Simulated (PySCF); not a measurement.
**Sb⁻ (triplet): the SCF solver's settings**

The same problem is solved with other solver options, one edit a run.

Method: each script names its method and basis; program: PySCF 2.14.0.

9 further runs of the same task are left out: 2 for a known fault of the program, 7 that didn't finish.

### 1 The atom

Sb⁻ (triplet): 1 atom, charge -1, spin multiplicity 3.

### 2 The run that the others are compared with

Input file input.py:

```python
from pyscf import gto, dft

mol = gto.M(
    atom='Sb 0 0 0',
    basis='def2-tzvp',
    ecp={'Sb': 'def2-tzvp'},
    charge=-1,
    spin=2,
    verbose=3,
)
mf = dft.UKS(mol, xc='pw6b95')
mf.kernel()
mf.mulliken_pop()
mf.dip_moment()
print('orbital energies (hartree):', [e[max(0, n-3):n+3].round(4) for e, n in zip(mf.mo_energy, mol.nelec)])
```

On the command line:

```bash
> OMP_NUM_THREADS=1 python input.py
```

The log of this run is left out.

Base result: E(SCF) = -240.387059 Eh, ⟨S²⟩ = 2.003.

The triplet is typed in the script; nothing here shows that it is the ground state.

### 3 Initial guess mod_huckel

Run 1 changes initial guess: minao → mod_huckel.

input.py: that of step 2 with these lines changed.

```diff
@@ -11,2 +11,3 @@
 mf = dft.UKS(mol, xc='pw6b95')
+mf.init_guess = 'mod_huckel'
 mf.kernel()
```

On the command line:

```bash
> OMP_NUM_THREADS=1 python input.py
```

Log:

```text
converged SCF energy = -240.387059200209  <S^2> = 2.0032948  2S+1 = 3.0021957
 ** Mulliken pop       alpha | beta **
pop of  0 Sb 4s        0.07979 | 0.08021
pop of  0 Sb 5s       -0.33734 | -0.33896
pop of  0 Sb 6s        0.80862 | 0.81173
pop of  0 Sb 7s        0.45117 | 0.45407
pop of  0 Sb 8s        0.54363 | 0.54684
pop of  0 Sb 9s        0.45338 | 0.44601
pop of  0 Sb 4px      -0.07935 | -0.07915
pop of  0 Sb 4py      -0.07958 | -0.07449
pop of  0 Sb 4pz      -0.07958 | -0.07449
pop of  0 Sb 5px       1.07585 | 1.07563
pop of  0 Sb 5py       1.07579 | 1.06633
pop of  0 Sb 5pz       1.07579 | 1.06633
pop of  0 Sb 6px       0.23003 | 0.22671
pop of  0 Sb 6py       0.23641 | 0.00825
pop of  0 Sb 6pz       0.23641 | 0.00825
pop of  0 Sb 7px       0.33706 | 0.28239
pop of  0 Sb 7py       0.39570 | -0.00009
pop of  0 Sb 7pz       0.39570 | -0.00009
pop of  0 Sb 8px       0.43602 | 0.49442
pop of  0 Sb 8py       0.37143 | 0.00000
pop of  0 Sb 8pz       0.37143 | 0.00000
pop of  0 Sb 4dxy      0.89522 | 0.89900
pop of  0 Sb 4dyz      0.89308 | 0.89949
pop of  0 Sb 4dz^2     0.89382 | 0.89937
pop of  0 Sb 4dxz      0.89522 | 0.89900
pop of  0 Sb 4dx2-y2    0.89530 | 0.89912
pop of  0 Sb 5dxy      0.10124 | 0.09791
pop of  0 Sb 5dyz      0.10330 | 0.09771
pop of  0 Sb 5dz^2     0.10266 | 0.09774
pop of  0 Sb 5dxz      0.10124 | 0.09791
pop of  0 Sb 5dx2-y2    0.10137 | 0.09780
pop of  0 Sb 6dxy      0.00355 | 0.00309
pop of  0 Sb 6dyz      0.00363 | 0.00280
pop of  0 Sb 6dz^2     0.00372 | 0.00292
pop of  0 Sb 6dxz      0.00355 | 0.00309
pop of  0 Sb 6dx2-y2    0.00390 | 0.00316
pop of  0 Sb 4f-3      0.00023 | -0.00000
pop of  0 Sb 4f-2      0.00000 | 0.00000
pop of  0 Sb 4f-1      0.00002 | -0.00000
pop of  0 Sb 4f+0      0.00009 | -0.00000
pop of  0 Sb 4f+1      0.00015 | 0.00000
pop of  0 Sb 4f+2      0.00016 | -0.00000
pop of  0 Sb 4f+3      0.00024 | 0.00000
pop of  0 Sb 5f-3      0.00001 | 0.00000
pop of  0 Sb 5f-2      0.00000 | 0.00000
pop of  0 Sb 5f-1      0.00000 | 0.00000
pop of  0 Sb 5f+0      0.00000 | 0.00000
pop of  0 Sb 5f+1      0.00000 | 0.00000
pop of  0 Sb 5f+2      0.00000 | 0.00000
pop of  0 Sb 5f+3      0.00001 | 0.00000
In total            13.00000 | 11.00000
 ** Mulliken atomic charges   ( Nelec_alpha | Nelec_beta ) **
charge of  0Sb =     -1.00000  (    13.00000     11.00000 )

WARN: System has nonzero charge -1; the dipole moment is origin-dependent.
Location of origin: [0. 0. 0.]

Dipole moment(X, Y, Z, Debye): -0.00000, -0.00000, -0.00000
orbital energies (hartree): [array([-0.0053, -0.0053,  0.0227,  0.2975,  0.2975,  0.3111]), array([-1.0686, -0.245 ,  0.0409,  0.1054,  0.1054,  0.3183])]
```

Wall time 2.4 s (1 thread of Arm Neoverse V2, shared host).

Outcome: E(SCF) = -240.387059 Eh (no change), ⟨S²⟩ = 2.003.

### 4 Convergence threshold 1e-11 hartree

Run 2 changes convergence threshold: default → 1e-11 hartree.

input.py: that of step 2 with these lines changed.

```diff
@@ -11,2 +11,3 @@
 mf = dft.UKS(mol, xc='pw6b95')
+mf.conv_tol = 1e-11
 mf.kernel()
```

On the command line:

```bash
> OMP_NUM_THREADS=1 python input.py
```

Log:

```text
converged SCF energy = -240.387059201732  <S^2> = 2.0032949  2S+1 = 3.0021958
 ** Mulliken pop       alpha | beta **
pop of  0 Sb 4s        0.07979 | 0.08021
pop of  0 Sb 5s       -0.33734 | -0.33896
pop of  0 Sb 6s        0.80862 | 0.81173
pop of  0 Sb 7s        0.45117 | 0.45407
pop of  0 Sb 8s        0.54363 | 0.54684
pop of  0 Sb 9s        0.45338 | 0.44601
pop of  0 Sb 4px      -0.07948 | -0.07651
pop of  0 Sb 4py      -0.07950 | -0.07620
pop of  0 Sb 4pz      -0.07954 | -0.07543
pop of  0 Sb 5px       1.07582 | 1.07036
pop of  0 Sb 5py       1.07581 | 1.06974
pop of  0 Sb 5pz       1.07580 | 1.06819
pop of  0 Sb 6px       0.23365 | 0.10280
pop of  0 Sb 6py       0.23407 | 0.08840
pop of  0 Sb 6pz       0.23513 | 0.05201
pop of  0 Sb 7px       0.37032 | 0.12216
pop of  0 Sb 7py       0.37419 | 0.10355
pop of  0 Sb 7pz       0.38396 | 0.05649
pop of  0 Sb 8px       0.39938 | 0.21399
pop of  0 Sb 8py       0.39512 | 0.18140
pop of  0 Sb 8pz       0.38436 | 0.09904
pop of  0 Sb 4dxy      0.89484 | 0.89917
pop of  0 Sb 4dyz      0.89431 | 0.89925
pop of  0 Sb 4dz^2     0.89422 | 0.89924
pop of  0 Sb 4dxz      0.89446 | 0.89922
pop of  0 Sb 4dx2-y2    0.89479 | 0.89910
pop of  0 Sb 5dxy      0.10173 | 0.09780
pop of  0 Sb 5dyz      0.10217 | 0.09779
pop of  0 Sb 5dz^2     0.10220 | 0.09781
pop of  0 Sb 5dxz      0.10204 | 0.09780
pop of  0 Sb 5dx2-y2    0.10165 | 0.09787
pop of  0 Sb 6dxy      0.00378 | 0.00308
pop of  0 Sb 6dyz      0.00368 | 0.00298
pop of  0 Sb 6dz^2     0.00360 | 0.00296
pop of  0 Sb 6dxz      0.00370 | 0.00301
pop of  0 Sb 6dx2-y2    0.00357 | 0.00303
pop of  0 Sb 4f-3      0.00015 | 0.00000
pop of  0 Sb 4f-2      0.00021 | 0.00000
pop of  0 Sb 4f-1      0.00009 | -0.00000
pop of  0 Sb 4f+0      0.00008 | 0.00000
pop of  0 Sb 4f+1      0.00011 | -0.00000
pop of  0 Sb 4f+2      0.00010 | -0.00000
pop of  0 Sb 4f+3      0.00015 | 0.00000
pop of  0 Sb 5f-3      0.00000 | 0.00000
pop of  0 Sb 5f-2      0.00000 | 0.00000
pop of  0 Sb 5f-1      0.00000 | 0.00000
pop of  0 Sb 5f+0      0.00000 | 0.00000
pop of  0 Sb 5f+1      0.00000 | 0.00000
pop of  0 Sb 5f+2      0.00000 | 0.00000
pop of  0 Sb 5f+3      0.00000 | 0.00000
In total            13.00000 | 11.00000
 ** Mulliken atomic charges   ( Nelec_alpha | Nelec_beta ) **
charge of  0Sb =     -1.00000  (    13.00000     11.00000 )

WARN: System has nonzero charge -1; the dipole moment is origin-dependent.
Location of origin: [0. 0. 0.]

Dipole moment(X, Y, Z, Debye): -0.00000, -0.00000, -0.00000
orbital energies (hartree): [array([-0.0053, -0.0053,  0.0227,  0.2975,  0.2975,  0.3111]), array([-1.0686, -0.245 ,  0.0409,  0.1054,  0.1054,  0.3183])]
```

Wall time 2.8 s (1 thread of Arm Neoverse V2, shared host).

Result: E(SCF) = -240.387059 Eh (no change), ⟨S²⟩ = 2.003.

### 5 Convergence threshold 1e-13 hartree

Run 3 changes convergence threshold: default → 1e-13 hartree.

input.py: that of step 2 with these lines changed.

```diff
@@ -11,2 +11,3 @@
 mf = dft.UKS(mol, xc='pw6b95')
+mf.conv_tol = 1e-13
 mf.kernel()
```

On the command line:

```bash
> OMP_NUM_THREADS=1 python input.py
```

Log:

```text
converged SCF energy = -240.387059201732  <S^2> = 2.0032949  2S+1 = 3.0021958
 ** Mulliken pop       alpha | beta **
pop of  0 Sb 4s        0.07979 | 0.08021
pop of  0 Sb 5s       -0.33734 | -0.33896
pop of  0 Sb 6s        0.80862 | 0.81173
pop of  0 Sb 7s        0.45117 | 0.45407
pop of  0 Sb 8s        0.54363 | 0.54684
pop of  0 Sb 9s        0.45338 | 0.44601
pop of  0 Sb 4px      -0.07948 | -0.07651
pop of  0 Sb 4py      -0.07950 | -0.07620
pop of  0 Sb 4pz      -0.07954 | -0.07543
pop of  0 Sb 5px       1.07582 | 1.07036
pop of  0 Sb 5py       1.07581 | 1.06974
pop of  0 Sb 5pz       1.07580 | 1.06819
pop of  0 Sb 6px       0.23365 | 0.10280
pop of  0 Sb 6py       0.23407 | 0.08840
pop of  0 Sb 6pz       0.23513 | 0.05201
pop of  0 Sb 7px       0.37032 | 0.12216
pop of  0 Sb 7py       0.37419 | 0.10355
pop of  0 Sb 7pz       0.38396 | 0.05649
pop of  0 Sb 8px       0.39938 | 0.21399
pop of  0 Sb 8py       0.39512 | 0.18140
pop of  0 Sb 8pz       0.38436 | 0.09904
pop of  0 Sb 4dxy      0.89484 | 0.89917
pop of  0 Sb 4dyz      0.89431 | 0.89925
pop of  0 Sb 4dz^2     0.89422 | 0.89924
pop of  0 Sb 4dxz      0.89446 | 0.89922
pop of  0 Sb 4dx2-y2    0.89479 | 0.89910
pop of  0 Sb 5dxy      0.10173 | 0.09780
pop of  0 Sb 5dyz      0.10217 | 0.09779
pop of  0 Sb 5dz^2     0.10220 | 0.09781
pop of  0 Sb 5dxz      0.10204 | 0.09780
pop of  0 Sb 5dx2-y2    0.10165 | 0.09787
pop of  0 Sb 6dxy      0.00378 | 0.00308
pop of  0 Sb 6dyz      0.00368 | 0.00298
pop of  0 Sb 6dz^2     0.00360 | 0.00296
pop of  0 Sb 6dxz      0.00370 | 0.00301
pop of  0 Sb 6dx2-y2    0.00357 | 0.00303
pop of  0 Sb 4f-3      0.00015 | 0.00000
pop of  0 Sb 4f-2      0.00021 | 0.00000
pop of  0 Sb 4f-1      0.00009 | -0.00000
pop of  0 Sb 4f+0      0.00008 | 0.00000
pop of  0 Sb 4f+1      0.00011 | -0.00000
pop of  0 Sb 4f+2      0.00010 | -0.00000
pop of  0 Sb 4f+3      0.00015 | 0.00000
pop of  0 Sb 5f-3      0.00000 | 0.00000
pop of  0 Sb 5f-2      0.00000 | 0.00000
pop of  0 Sb 5f-1      0.00000 | 0.00000
pop of  0 Sb 5f+0      0.00000 | 0.00000
pop of  0 Sb 5f+1      0.00000 | 0.00000
pop of  0 Sb 5f+2      0.00000 | 0.00000
pop of  0 Sb 5f+3      0.00000 | 0.00000
In total            13.00000 | 11.00000
 ** Mulliken atomic charges   ( Nelec_alpha | Nelec_beta ) **
charge of  0Sb =     -1.00000  (    13.00000     11.00000 )

WARN: System has nonzero charge -1; the dipole moment is origin-dependent.
Location of origin: [0. 0. 0.]

Dipole moment(X, Y, Z, Debye):  0.00000,  0.00000, -0.00000
orbital energies (hartree): [array([-0.0053, -0.0053,  0.0227,  0.2975,  0.2975,  0.3111]), array([-1.0686, -0.245 ,  0.0409,  0.1054,  0.1054,  0.3183])]
```

It took 3 s on 1 thread of Arm Neoverse V2, shared host.

Result: E(SCF) = -240.387059 Eh (no change), ⟨S²⟩ = 2.003.

### 6 Comparison

```csv
run,E(SCF) (hartree),from base (eV)
base,-240.387059,0
initial guess mod_huckel,-240.387059,0.0000
convergence threshold 1e-11 hartree,-240.387059,0.0000
convergence threshold 1e-13 hartree,-240.387059,0.0000
```

Wall time on 1 thread of Arm Neoverse V2, shared host, start-up included: base 2.4 s; initial guess mod_huckel 2.4 s; convergence threshold 1e-11 hartree 2.8 s; convergence threshold 1e-13 hartree 3 s.

With initial guess mod_huckel or convergence threshold 1e-11 hartree or convergence threshold 1e-13 hartree the SCF ends at the base energy.
